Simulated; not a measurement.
# LuW2: one candidate of a structure search, part 2 of 2

The task: take a trial cell of LuW2 to zero force and stress.

DFT PBE, scalar-relativistic, plane waves, PAW. Earlier steps stand in the parts before.

## Step 4: Relaxation on the finer mesh

The end of the coarse run is made exact in the group found at a tolerance of 0.06 Å and reduced to its primitive cell.

Input file input.yaml:

```yaml
crystal:
  lattice:
    - [0.0, 3.1712053871, 3.1712053871]
    - [3.1712053871, 0.0, 3.1712053871]
    - [3.1712053871, 3.1712053871, 0.0]
  atoms:
    - { symbol: Lu, position: [0.0, 0.0, 0.0] }
    - { symbol: W, position: [0.25, 0.25, 0.25] }
    - { symbol: W, position: [0.75, 0.75, 0.75] }
basis:
  ecutwfc: 420
kpoints:
  mp_grid: { grid: [12, 12, 12] }
hamiltonian:
  xc: pbe
scf:
  occupations: { method: gaussian, width: 0.1 }
output:
  forces: true
  stress: true
  eigenvalues: true
  write_density: true
  write_potential: true
  elf: true
  volumetric_format: npy
relax:
  adjacent_minimum: "off"
  f_tol: 0.01
  max_steps: 80
  cell: { stress_tol: 0.05 }
```

Launch:

```console
$ dft run input.yaml --threads 1 --pin off --max-ram 2048MiB --backend cpu --events-out ev --progress --plain --runs-dir out
```

What it wrote:

```text
Warning: RAYON_NUM_THREADS=1 ignored (pool sized by the plan → 1); use --threads N
Engine: dft, aarch64-unknown-linux-gnu
Pseudopotentials: kind: paw
Pseudopotential: Lu, paw, valence charge 25, recommended cutoff 420 eV (normal), Lu.paw
Pseudopotential: W, paw, valence charge 14, recommended cutoff 420 eV (normal), W.paw
Functional definition: PBE
  parameter kappa = 0.804
  parameter beta = 0.06672455060314922
  exchange = pbe_x(kappa = kappa, mu = beta*pi^2/3)
  correlation = pbe_c(beta = beta)
Crystal: 3 atoms, lattice volume = 63.783 Å³
Basis set: ecut = 420 eV, 1243 PW (Γ), exchange–correlation on 60×60×60 points (8 copies of the dense FFT grid, shifted against one another)
Bands: 32, of which v1, the nominal top of the filled ones, is band 27 counted from 1 (26 counted from 0)
Symmetry: 48 space group operations
Space group: Fm-3m (ITA 225), of the structure as read, at distance tolerance 4.0e-5 Å
k-points: 72 of 1728
Non-local potential: Lu, projectors of the file, l = 0: 3, l = 1: 2, l = 2: 2, l = 3: 3
Non-local potential: W, projectors of the file, l = 0: 3, l = 1: 2, l = 2: 2, l = 3: 1
PAW form: soft (Blöchl's): semilocal exchange-correlation on the pseudo side does not see the compensation charge
PAW one-centre angular grid: Lu, 590 points (default); XC on 64 Gauss nodes
PAW one-centre angular grid: W, 590 points (default); XC on 64 Gauss nodes
Initial density: superposition of atomic densities (neutral atoms: chi_scale 0, normalization atom), corrected by the library's trained network
Initial wavefunctions: pseudopotential atomic-orbital guess
Functional: x = pbe(κ = 0.804, μ = 0.2195149727645171), c = pbe(β = 0.06672455060314922)
SCF iter   1: F=—  HF=-35496.020082 eV  |F-HF|=—  |Δ(HF+E_count)|=         —  Δρ=6.28e-3  dr2=1.79e-2  ethr=1.77e-3  ⟨swp⟩=6.1  Hψ=11343  notcnv=0
preconditioner: auto → Kerker (q_TF=auto, 2.645 Å⁻¹)  [metal: Δε(μ)=0.043 eV  Ē_g=8.273 eV  σ=0.100 eV  W_gap=0.24  n_scr=14 (ndim 8)  ℏωp=27.5 eV  f_vac=0.007  D(μ)=3.19/eV (n_scr^D=26)]
SCF iter   2: F=—  HF=-35496.015862 eV  |F-HF|=—  |Δ(HF+E_count)|=   4.22e-3  Δρ=3.11e-3  dr2=6.93e-3  ethr=3.39e-5  ⟨swp⟩=2.2  Hψ=4729  notcnv=0  defer=1
SCF iter   3: F=—  HF=-35496.014932 eV  |F-HF|=—  |Δ(HF+E_count)|=   9.30e-4  Δρ=1.98e-3  dr2=2.98e-3  ethr=1.31e-5  ⟨swp⟩=2.0  Hψ=2830  notcnv=0  defer=1
SCF iter   4: F=—  HF=-35496.014352 eV  |F-HF|=—  |Δ(HF+E_count)|=   5.80e-4  Δρ=3.86e-4  dr2=1.76e-4  ethr=5.62e-6  ⟨swp⟩=2.0  Hψ=3186  notcnv=0  defer=1
SCF iter   5: F=—  HF=-35496.014367 eV  |F-HF|=—  |Δ(HF+E_count)|=   1.47e-5  Δρ=2.24e-4  dr2=4.84e-5  ethr=3.33e-7  ⟨swp⟩=2.4  Hψ=4326  notcnv=0  defer=1
SCF iter   6: F=—  HF=-35496.014363 eV  |F-HF|=—  |Δ(HF+E_count)|=   3.78e-6  Δρ=6.58e-5  dr2=2.15e-6  ethr=9.13e-8  ⟨swp⟩=2.1  Hψ=3905  notcnv=0  defer=1
SCF iter   7: F=—  HF=-35496.014364 eV  |F-HF|=—  |Δ(HF+E_count)|=   1.03e-6  Δρ=3.73e-5  dr2=8.06e-7  ethr=4.05e-9  ⟨swp⟩=2.3  Hψ=4159  notcnv=0  defer=1
SCF iter   8: F=—  HF=-35496.014364 eV  |F-HF|=—  |Δ(HF+E_count)|=   2.89e-8  Δρ=1.21e-5  dr2=1.20e-7  ethr=1.52e-9  ⟨swp⟩=2.0  Hψ=3520  notcnv=0  defer=1
SCF iter   9: F=-35496.014364 eV  HF=-35496.014364 eV  |F-HF|=6.98e-10  |Δ(HF+E_count)|=   4.68e-8  Δρ=2.25e-6  dr2=2.84e-9  ethr=1.89e-10  ⟨swp⟩=15.0  Hψ=23720  notcnv=0
SCF 1 converged in 9 iterations: F = -35496.014364 eV  dr2 = 2.84e-9
  Residual-converged pass: ⟨swp⟩=1.0  Hψ=2593  notcnv=0  max |occ|·‖R‖ = 7.1e-9 eV (tolerance 1.0e-8 eV)  dr2=2.84e-9  dr2_onsite=3.70e-9  max |Δocc| = 2.6e-11
relax step   1: F+E_penalty+E_count = -35496.01436424 eV  Δ(F+E_penalty+E_count) = +0.000e0 eV  max|allowed force component| = 3.547e-17 eV/Å  Δτ_max = 0.0000 Å  P = -0.259 GPa  Ω = 63.783 Å³  (9 SCF iters, dr2 threshold 1.00e-7 eV, accepted)
Crystal: 3 atoms, lattice volume = 63.408 Å³
Initial density: handed on by an earlier stage of this run
Initial wavefunctions: those handed on with the density
iter 1 solved again at ethr=7.62e-7 eV; its pass at ethr=3.10e-3 eV (dr2=4.04e-4 eV) is discarded
SCF iter   1: F=—  HF=-35496.014440 eV  |F-HF|=—  |Δ(HF+E_count)|=         —  Δρ=5.70e-4  dr2=4.02e-4  ethr=7.62e-7  ⟨swp⟩=3.2  Hψ=13476  notcnv=0
preconditioner: auto → Kerker (q_TF=auto, 2.648 Å⁻¹)  [metal: Δε(μ)=0.043 eV  Ē_g=8.328 eV  σ=0.100 eV  W_gap=0.24  n_scr=14 (ndim 8)  ℏωp=27.6 eV  f_vac=0.007  D(μ)=3.19/eV (n_scr^D=26)]
SCF iter   2: F=—  HF=-35496.014356 eV  |F-HF|=—  |Δ(HF+E_count)|=   8.45e-5  Δρ=3.04e-4  dr2=1.41e-4  ethr=7.59e-7  ⟨swp⟩=2.3  Hψ=3112  notcnv=0
SCF iter   3: F=—  HF=-35496.014326 eV  |F-HF|=—  |Δ(HF+E_count)|=   2.96e-5  Δρ=1.28e-4  dr2=1.28e-5  ethr=2.66e-7  ⟨swp⟩=2.0  Hψ=3529  notcnv=0
SCF iter   4: F=—  HF=-35496.014320 eV  |F-HF|=—  |Δ(HF+E_count)|=   6.23e-6  Δρ=6.44e-5  dr2=5.81e-6  ethr=2.41e-8  ⟨swp⟩=2.9  Hψ=4315  notcnv=0
SCF iter   5: F=—  HF=-35496.014319 eV  |F-HF|=—  |Δ(HF+E_count)|=   1.32e-6  Δρ=2.37e-5  dr2=7.05e-7  ethr=1.10e-8  ⟨swp⟩=2.0  Hψ=3571  notcnv=0
SCF iter   6: F=-35496.014319 eV  HF=-35496.014319 eV  |F-HF|=8.64e-9  |Δ(HF+E_count)|=   3.18e-8  Δρ=7.44e-6  dr2=6.49e-8  ethr=3.17e-10  ⟨swp⟩=14.4  Hψ=27036  notcnv=0
SCF 2 converged in 6 iterations: F = -35496.014319 eV  dr2 = 6.49e-8
relax step   2: F+E_penalty+E_count = -35496.01431865 eV  Δ(F+E_penalty+E_count) = +4.559e-5 eV  max|allowed force component| = 1.018e-16 eV/Å  Δτ_max = 0.0000 Å  P = +0.405 GPa  Ω = 63.408 Å³  energy of the carried Pulay correction = +1.209e-4 eV  (6 SCF iters, dr2 threshold 1.68e-7 eV, rejected (line search))
Crystal: 3 atoms, lattice volume = 63.636 Å³
iter 1 solved again at ethr=2.83e-7 eV; its pass at ethr=3.10e-3 eV (dr2=1.50e-4 eV) is discarded
SCF iter   1: F=—  HF=-35496.014579 eV  |F-HF|=—  |Δ(HF+E_count)|=         —  Δρ=3.51e-4  dr2=1.51e-4  ethr=2.83e-7  ⟨swp⟩=3.2  Hψ=13357  notcnv=0
preconditioner: auto → Kerker (q_TF=auto, 2.646 Å⁻¹)  [metal: Δε(μ)=0.038 eV  Ē_g=8.307 eV  σ=0.100 eV  W_gap=0.21  n_scr=14 (ndim 8)  ℏωp=27.5 eV  f_vac=0.008  D(μ)=3.20/eV (n_scr^D=26)]
SCF iter   2: F=—  HF=-35496.014548 eV  |F-HF|=—  |Δ(HF+E_count)|=   3.09e-5  Δρ=1.83e-4  dr2=5.18e-5  ethr=2.83e-7  ⟨swp⟩=2.5  Hψ=3514  notcnv=0
SCF iter   3: F=—  HF=-35496.014534 eV  |F-HF|=—  |Δ(HF+E_count)|=   1.41e-5  Δρ=8.10e-5  dr2=4.75e-6  ethr=9.78e-8  ⟨swp⟩=2.0  Hψ=3459  notcnv=0
SCF iter   4: F=—  HF=-35496.014531 eV  |F-HF|=—  |Δ(HF+E_count)|=   2.89e-6  Δρ=3.70e-5  dr2=2.01e-6  ethr=8.97e-9  ⟨swp⟩=2.9  Hψ=4514  notcnv=0
SCF iter   5: F=—  HF=-35496.014531 eV  |F-HF|=—  |Δ(HF+E_count)|=   4.77e-7  Δρ=1.22e-5  dr2=1.97e-7  ethr=3.78e-9  ⟨swp⟩=2.2  Hψ=3768  notcnv=0
SCF iter   6: F=—  HF=-35496.014531 eV  |F-HF|=—  |Δ(HF+E_count)|=  2.11e-10  Δρ=3.84e-6  dr2=1.49e-8  ethr=3.71e-10  ⟨swp⟩=2.0  Hψ=3913  notcnv=0
SCF iter   7: F=—  HF=-35496.014531 eV  |F-HF|=—  |Δ(HF+E_count)|=   6.17e-9  Δρ=9.57e-7  dr2=6.19e-10  ethr=2.81e-11  ⟨swp⟩=2.0  Hψ=3930  notcnv=0
SCF iter   8: F=—  HF=-35496.014531 eV  |F-HF|=—  |Δ(HF+E_count)|=  3.27e-10  Δρ=1.92e-7  dr2=1.81e-11  ethr=1.00e-12  ⟨swp⟩=7.8  Hψ=19444  notcnv=0
SCF iter   9: F=—  HF=-35496.014531 eV  |F-HF|=—  |Δ(HF+E_count)|=  1.46e-11  Δρ=8.74e-8  dr2=3.36e-12  ethr=1.00e-12  ⟨swp⟩=8.2  Hψ=13937  notcnv=0
SCF iter  10: F=-35496.014531 eV  HF=-35496.014531 eV  |F-HF|=7.28e-12  |Δ(HF+E_count)|=  7.28e-12  Δρ=2.20e-8  dr2=3.15e-13  ethr=1.00e-12  ⟨swp⟩=7.6  Hψ=13015  notcnv=0
SCF 3 converged in 10 iterations: F = -35496.014531 eV  dr2 = 3.15e-13
relax step   3: F+E_penalty+E_count = -35496.01453097 eV  Δ(F+E_penalty+E_count) = -1.667e-4 eV  max|allowed force component| = 1.974e-16 eV/Å  Δτ_max = 0.0000 Å  P = -0.001 GPa  Ω = 63.636 Å³  energy of the carried Pulay correction = +4.726e-5 eV  (10 SCF iters, accepted)
Initial wavefunctions: pseudopotential atomic-orbital guess (no wavefunctions were taken with the density)
iter 1 solved again at ethr=8.06e-8 eV; its pass at ethr=3.10e-3 eV (dr2=4.27e-5 eV) is discarded
SCF iter   1: F=—  HF=-35496.014492 eV  |F-HF|=—  |Δ(HF+E_count)|=         —  Δρ=4.22e-6  dr2=1.53e-9  ethr=8.06e-8  ⟨swp⟩=5.3  Hψ=20784  notcnv=0
eigensolver tolerance schedule: the retry pair's looser diagonalisation over-reported the residual by 27847.58 of it (diagonalisation noise at 2.62 of the residual, at the tolerance the schedule requests for it); recorded, not acted on — ethr = c·dr2/N_el stays at c = 1.0e-1
preconditioner: auto → Kerker (q_TF=auto, 2.646 Å⁻¹)  [metal: Δε(μ)=0.040 eV  Ē_g=8.311 eV  σ=0.100 eV  W_gap=0.22  n_scr=14 (ndim 8)  ℏωp=27.5 eV  f_vac=0.008  D(μ)=3.20/eV (n_scr^D=26)]
SCF iter   2: F=—  HF=-35496.014488 eV  |F-HF|=—  |Δ(HF+E_count)|=   4.26e-6  Δρ=2.71e-6  dr2=1.45e-9  ethr=2.89e-12  ⟨swp⟩=5.1  Hψ=9053  notcnv=0
SCF iter   3: F=—  HF=-35496.014488 eV  |F-HF|=—  |Δ(HF+E_count)|=  1.16e-10  Δρ=1.57e-6  dr2=3.09e-10  ethr=2.73e-12  ⟨swp⟩=3.0  Hψ=4597  notcnv=0
iter 4 did not close the SCF: its close was put off for the readings that it lacked (scf_convergence_deferred on its scf_iter line)
SCF iter   4: F=-35496.014488 eV  HF=-35496.014488 eV  |F-HF|=2.18e-11  |Δ(HF+E_count)|=  8.00e-11  Δρ=2.36e-7  dr2=2.00e-11  ethr=1.00e-12  ⟨swp⟩=2.0  Hψ=4198  notcnv=0
iter 5 did not close the SCF: its close was put off for the readings that it lacked (scf_convergence_deferred on its scf_iter line)
SCF iter   5: F=-35496.014488 eV  HF=-35496.014488 eV  |F-HF|=1.46e-11  |Δ(HF+E_count)|=  2.18e-11  Δρ=1.09e-7  dr2=2.93e-12  ethr=1.00e-12  ⟨swp⟩=1.1  Hψ=2313  notcnv=0
iter 6 did not close the SCF: its close was put off for the readings that it lacked (scf_convergence_deferred on its scf_iter line)
SCF iter   6: F=-35496.014488 eV  HF=-35496.014488 eV  |F-HF|=0.00e0  |Δ(HF+E_count)|=  1.46e-11  Δρ=1.90e-8  dr2=1.87e-13  ethr=1.00e-12  ⟨swp⟩=1.8  Hψ=2485  notcnv=0
iter 7 did not close the SCF: its close was put off for the readings that it lacked (scf_convergence_deferred on its scf_iter line)
SCF iter   7: F=-35496.014488 eV  HF=-35496.014488 eV  |F-HF|=1.46e-11  |Δ(HF+E_count)|=  7.28e-12  Δρ=2.04e-8  dr2=1.32e-13  ethr=1.00e-12  ⟨swp⟩=1.7  Hψ=2505  notcnv=0
SCF iter   8: F=-35496.014488 eV  HF=-35496.014488 eV  |F-HF|=1.46e-11  |Δ(HF+E_count)|=  1.46e-11  Δρ=1.16e-8  dr2=5.52e-14  ethr=1.00e-12  ⟨swp⟩=6.7  Hψ=14082  notcnv=0
SCF 4 converged in 8 iterations: F = -35496.014488 eV  dr2 = 5.52e-14
relax step   4: F+E_penalty+E_count = -35496.01448776 eV  Δ(F+E_penalty+E_count) = +4.321e-5 eV  max|allowed force component| = 2.328e-16 eV/Å  Δτ_max = 0.0000 Å  P = -0.002 GPa  Ω = 63.636 Å³  stress off target by 1.64e-3 GPa  SCF on the basis re-selected at this cell (its energy is not comparable with the rows above)  (8 SCF iters)
basis re-selected at this cell: Δ(F+E_penalty+E_count) = +4.321e-5 eV, ΔP = -0.000 GPa vs the last step (what re-selecting the basis moved, of the pressure what is left beyond the Pulay correction that the steps carried, after the strain that the cell walked since its last selection, with what the two solves' SCF thresholds leave and, on support functions, any second-order correction that the steps lacked; it is no measure of the basis error at this ecutwfc). This SCF's stress stands 1.64e-3 GPa from its target on what of the cell is left free (relax.cell.stress_tol is 5.00e-2 GPa) and its largest allowed force component is 2.33e-16 eV/Å (relax.f_tol is 1.00e-2 eV/Å): within both
SCF converged after 8 iterations
Free energy (F): -35496.014488 eV
Harris-Foulkes:  -35496.014488 eV  (|F-HF|=1.46e-11)
Internal energy: -35495.998481 eV  (E = F + TS)
E sigma→0 (E₀):  -35496.006484 eV
Entropy (-TS):   -0.016007 eV (-5.336 meV/atom)
Fermi energy:    16.536059 eV
--- Per-component energies (eV) ---
  E_band       = -217.921710
  E_kinetic    = 1324.250078
  E_local      = -8694.998013  (includes V_loc(G=0)·N_el)
  E_nonlocal   = 578.717394
  E_hartree    = 3604.506391
  E_xc         = -750.858869
  E_vxc        = -734.599267  (∫ρ·V_xc dr)
  E_paw        = -24499.640084  (= ΣΔE_a)
  E_vpaw       = 99.695411  (= ΣTr[D̂ρ^β])
  E_aug_tail   = -0.000089  (compensation charges beyond the density's cutoff)
  E_ewald      = -7057.975288
  E_smearing   = -0.016007  (= −TS)
  E_closure    = 0.000000  (closes the sum)
  Σ components = -35496.014488   (vs F -35496.014488, Δ=0.00e0)
--- Forces (eV/Å), atoms counted from 1 ---
  atom   1  Lu    -0.00000000     0.00000000     0.00000000
  atom   2  W     -0.00000000    -0.00000000    -0.00000000
  atom   3  W      0.00000000     0.00000000     0.00000000
  max |Σ_I F_I| component: 6.48e-17 eV/Å
--- Stress (GPa, compression-positive) ---
       -0.001637      -0.000000      -0.000000
       -0.000000      -0.001637      -0.000000
       -0.000000      -0.000000      -0.001637
  P = ⅓ Tr σ = -0.0016 GPa (-0.016 kbar)
--- Band table (eV; the first three rows and the last of 72) ---
  k-point 0: bands = ["-57.2160", "-57.1902", "-38.0021", "-21.5357", "-21.5357", "-21.5357", "-21.3695", "-21.3695", "-21.3695", "-8.8822", "-8.8822", "-8.8822", "9.6486", "12.8187", "12.8756", "12.8756", "12.8756", "12.8768", "12.8768", "12.8768", "13.3459", "13.3459", "15.0945", "15.0945", "15.0945", "16.9142", "16.9142", "16.9142", "19.7385", "19.7385", "19.7385", "20.1715"]
  k-point 1: bands = ["-57.2156", "-57.1906", "-38.0023", "-21.5341", "-21.5332", "-21.5332", "-21.3725", "-21.3725", "-21.3711", "-8.8836", "-8.8810", "-8.8810", "9.7667", "12.8172", "12.8604", "12.8604", "12.8720", "12.8757", "12.8757", "12.8769", "13.4176", "13.4176", "14.9963", "15.1253", "15.1253", "16.8665", "16.8665", "16.9567", "19.3076", "19.3076", "19.3443", "20.5907"]
  k-point 2: bands = ["-57.2143", "-57.1919", "-38.0029", "-21.5286", "-21.5256", "-21.5256", "-21.3814", "-21.3814", "-21.3765", "-8.8870", "-8.8777", "-8.8777", "10.1114", "12.8107", "12.8316", "12.8316", "12.8627", "12.8761", "12.8761", "12.8771", "13.6100", "13.6100", "14.7999", "15.2075", "15.2075", "16.7379", "16.7379", "16.9034", "18.5657", "18.7215", "18.7215", "21.1054"]
  k-point 71: bands = ["-57.2029", "-57.2029", "-38.0063", "-21.5843", "-21.5566", "-21.4595", "-21.4595", "-21.3353", "-21.3327", "-8.8884", "-8.8884", "-8.8445", "12.7326", "12.7326", "12.7770", "12.7992", "12.8428", "12.8580", "12.8580", "13.2036", "13.2036", "13.8675", "14.1660", "15.8364", "15.8364", "16.0532", "16.6370", "16.6370", "17.1082", "17.9432", "18.6750", "20.5683"]
--- Relaxed structure (3 steps of the walk, 2 accepted, 1 SCFs on fresh bases) ---
  F+E_penalty+E_count = -35496.01448776 eV   max|allowed force component| = 2.328e-16 eV/Å   (the final SCF, on the basis selected at the relaxed cell)
  cell:  # Å, volume = 63.6362 Å³
    - [4.0762976263164716e-34, 3.16877487046178, 3.16877487046178]
    - [3.16877487046178, 7.165366921259423e-34, 3.16877487046178]
    - [3.16877487046178, 3.16877487046178, 3.0890692949429513e-34]
  atoms:
    - { symbol: Lu, position: [-6.020460895643242e-35, 1.3021487226128558e-35, 1.882053012035584e-35] }
    - { symbol: W, position: [0.24999999999999997, 0.24999999999999997, 0.24999999999999997] }
    - { symbol: W, position: [0.75, 0.75, 0.75] }
```

It took 48 s on 1 thread of Arm Neoverse V1, shared host; peak memory 0.43 GiB.

Step by step:

```
step  energy from step 1 (eV/cell)  largest force component (eV/Å)  pressure (GPa)  volume (Å³)
   1                        0.0000                          0.0000           -0.26        63.78
   2                        0.0000                          0.0000            0.40        63.41
   3                       -0.0002                          0.0000            0.00        63.64
   4                       -0.0001                          0.0000            0.00        63.64
```

Step 1 is the start. Step 4 repeats the geometry before it on a plane-wave basis chosen anew for that cell, so its energy need not be comparable with the rows above. Step 2 was tried and not accepted.

Lengths and angles in the start's conventional setting:

|  | before | after | change |
| --- | --- | --- | --- |
| a (Å) | 6.342 | 6.338 | -0.1 % |
| b (Å) | 6.342 | 6.338 | -0.1 % |
| c (Å) | 6.342 | 6.338 | -0.1 % |
| volume (Å³/atom) | 21.26 | 21.21 | -0.2 % |
| shortest distance (Å) | 2.746 | 2.744 | -0.1 % |
| space group (0.01 Å) | Fm-3m | Fm-3m | same |

Forces and stress were held to the start's 48 operations: a distortion of lower symmetry was not tested.

The maps below are laid out on this run's own conventional cell (a, b, c = 6.338, 6.338, 6.338 Å).

Density in a lattice plane of the grid's cell (edges 6.34 and 6.34 Å, at 0.250 of the third edge), which holds W.

Values in e/Å³, 12 rows by 12 columns:
```
0.16 0.20 0.38 0.60 0.38 0.20 0.16 0.20 0.38 0.60 0.38 0.20
0.23 0.38 2.23 4.33 2.24 0.38 0.23 0.38 2.23 4.34 2.24 0.38
0.27 0.60 4.34 3.65 4.33 0.60 0.27 0.60 4.33 3.65 4.34 0.60
0.23 0.38 2.24 4.34 2.23 0.38 0.23 0.38 2.24 4.33 2.23 0.38
0.16 0.20 0.38 0.60 0.38 0.20 0.16 0.20 0.38 0.60 0.38 0.20
0.13 0.16 0.23 0.27 0.23 0.16 0.13 0.16 0.23 0.27 0.23 0.16
0.16 0.20 0.38 0.60 0.38 0.20 0.16 0.20 0.38 0.60 0.38 0.20
0.23 0.38 2.23 4.34 2.24 0.38 0.23 0.38 2.23 4.33 2.24 0.38
0.27 0.60 4.33 3.65 4.34 0.60 0.27 0.60 4.34 3.65 4.33 0.60
0.23 0.38 2.24 4.33 2.23 0.38 0.23 0.38 2.24 4.34 2.23 0.38
0.16 0.20 0.38 0.60 0.38 0.20 0.16 0.20 0.38 0.60 0.38 0.20
0.13 0.16 0.23 0.27 0.23 0.16 0.13 0.16 0.23 0.27 0.23 0.16
```
Columns run along the first of these edges and rows up along the second, over one cell in 12 and 12 even steps from the bottom left corner. Atoms in the plane (fractional): W at (0.25, 0.25), W at (0.75, 0.75), W at (0.25, 0.75), W at (0.75, 0.25).

ELF in the same plane.

Ten even steps from '0' (0.02) to '9' (0.69):
```
334554445543334554445543
544334543344544334543344
653379997335653379997335
753698589635753698589635
754893039845754893039845
753698589635753698589635
653379997335653379997335
544334543344544334543344
334554445543334554445543
224667776642224667776642
334554445543334554445543
544334543344544334543344
653379997335653379997335
753698589635753698589635
754893039845754893039845
753698589635753698589635
653379997335653379997335
544334543344544334543344
334554445543334554445543
224667776642224667776642
```
Columns run along the first of these edges and rows up along the second, over one cell in 24 and 20 even steps from the bottom left corner. Atoms in the plane (fractional): W at (0.25, 0.25), W at (0.75, 0.75), W at (0.25, 0.75), W at (0.75, 0.25).

Both are smooth fields of the valence electrons: close to the nuclei they are not physical.

The highest ELF values outside the cores: 0.51 on the W–W line, 1.6 Å from W.

## Step 5: Variant: occupations.method tetrahedron_uncorrected, lower_state_search off, width left out

Input file input.yaml:

```yaml
crystal:
  lattice:
    - [0.0, 3.1687748705, 3.1687748705]
    - [3.1687748705, 0.0, 3.1687748705]
    - [3.1687748705, 3.1687748705, 0.0]
  atoms:
    - { symbol: Lu, position: [0.0, 0.0, 0.0] }
    - { symbol: W, position: [0.25, 0.25, 0.25] }
    - { symbol: W, position: [0.75, 0.75, 0.75] }
basis:
  ecutwfc: 420
kpoints:
  mp_grid: { grid: [12, 12, 12] }
hamiltonian:
  xc: pbe
scf:
  occupations: { method: tetrahedron_uncorrected }
  lower_state_search: "off"
output:
  forces: true
  eigenvalues: true
  stress: true
```

Launch:

```console
$ dft run input.yaml --threads 1 --pin off --max-ram 2048MiB --backend cpu --events-out ev --progress --plain --runs-dir out
```

What it wrote (excerpt; [...] marks lines left out):

```text
Warning: RAYON_NUM_THREADS=1 ignored (pool sized by the plan → 1); use --threads N
[...]
Pseudopotentials: kind: paw
Pseudopotential: Lu, paw, valence charge 25, recommended cutoff 420 eV (normal), Lu.paw
Pseudopotential: W, paw, valence charge 14, recommended cutoff 420 eV (normal), W.paw
Functional definition: PBE
[...]
Crystal: 3 atoms, lattice volume = 63.636 Å³
Basis set: ecut = 420 eV, 1243 PW (Γ), exchange–correlation on 60×60×60 points (8 copies of the dense FFT grid, shifted against one another)
Bands: 32, of which v1, the nominal top of the filled ones, is band 27 counted from 1 (26 counted from 0)
Symmetry: 48 space group operations
Space group: Fm-3m (ITA 225), of the structure as read, at distance tolerance 4.0e-5 Å
k-points: 72 of 1728
[...]
SCF iter   1: F=—  HF=-35495.975522 eV  |F-HF|=—  |Δ(HF+E_count)|=         —  Δρ=6.43e-3  dr2=1.86e-2  ethr=1.77e-3  ⟨swp⟩=6.9  Hψ=11323  notcnv=0
[...]
SCF iter   9: F=-35495.969051 eV  HF=-35495.969051 eV  |F-HF|=3.64e-11  |Δ(HF+E_count)|=   1.48e-9  Δρ=3.46e-6  dr2=4.59e-9  ethr=1.89e-10  ⟨swp⟩=8.3  Hψ=12796  notcnv=0
[...]
SCF converged after 9 iterations
Free energy (F): -35495.969051 eV
[...]
E sigma→0 (E₀):  -35495.969051 eV
Entropy (-TS):   -0.000162 eV (-0.054 meV/atom)
Fermi energy:    16.527169 eV
[...]
--- Forces (eV/Å), atoms counted from 1 ---
  atom   1  Lu    -0.00000000     0.00000000    -0.00000000
  atom   2  W     -0.00000000    -0.00000000    -0.00000000
  atom   3  W     -0.00000000     0.00000000     0.00000000
[...]
--- Stress (GPa, compression-positive) ---
        0.115804      -0.000000      -0.000000
        0.000000       0.115804       0.000000
       -0.000000       0.000000       0.115804
  P = ⅓ Tr σ = 0.1158 GPa (1.158 kbar)
--- Band table (eV; the first three rows and the last of 72) ---
[...]
```

Run time: 9.9 s. Hardware: 1 thread of Arm Neoverse V1, shared host; peak memory 0.4 GiB.

| run | ending | energy change | pressure (GPa) | gap (eV) | force (eV/Å) | cycles | time |
| --- | --- | --- | --- | --- | --- | --- | --- |
| step 4 | converged | 0 | 0.0 | 0.00 | 0.00 | - | 48 s |
| variant | converged | +12.5 meV/atom (σ→0) | 0.1 | 0.00 | 0.00 | 9 | 9.9 s |

Changing the smearing and search for lower states moves the energy by +12.5 meV/atom (σ→0 values).

## Step 6: Results

What follows sums up all 2 parts. Changes of volume or cell count from the first structure of part 1.

| quantity | value |
| --- | --- |
| symmetry at the end (tolerance 0.05 Å) | space group Fm-3m (No. 225) |
| conventional cell | a = 6.338 Å, b = 6.338 Å, c = 6.338 Å, α = 90.00°, β = 90.00°, γ = 90.00° |
| volume | 21.21 Å³/atom |
| energy over the elements | +2.02 eV/atom |
| gap on the mesh | none (metal) |

What this shows: The space group Fm-3m (No. 225) is kept, and the volume per atom grows by 27.7 % from the first guess. The formation energy is positive, so the separate elements lie lower. No finished test with a distortion of lower symmetry is shown, so the end may be a saddle point. Spin-orbit coupling is left out for Lu, W.
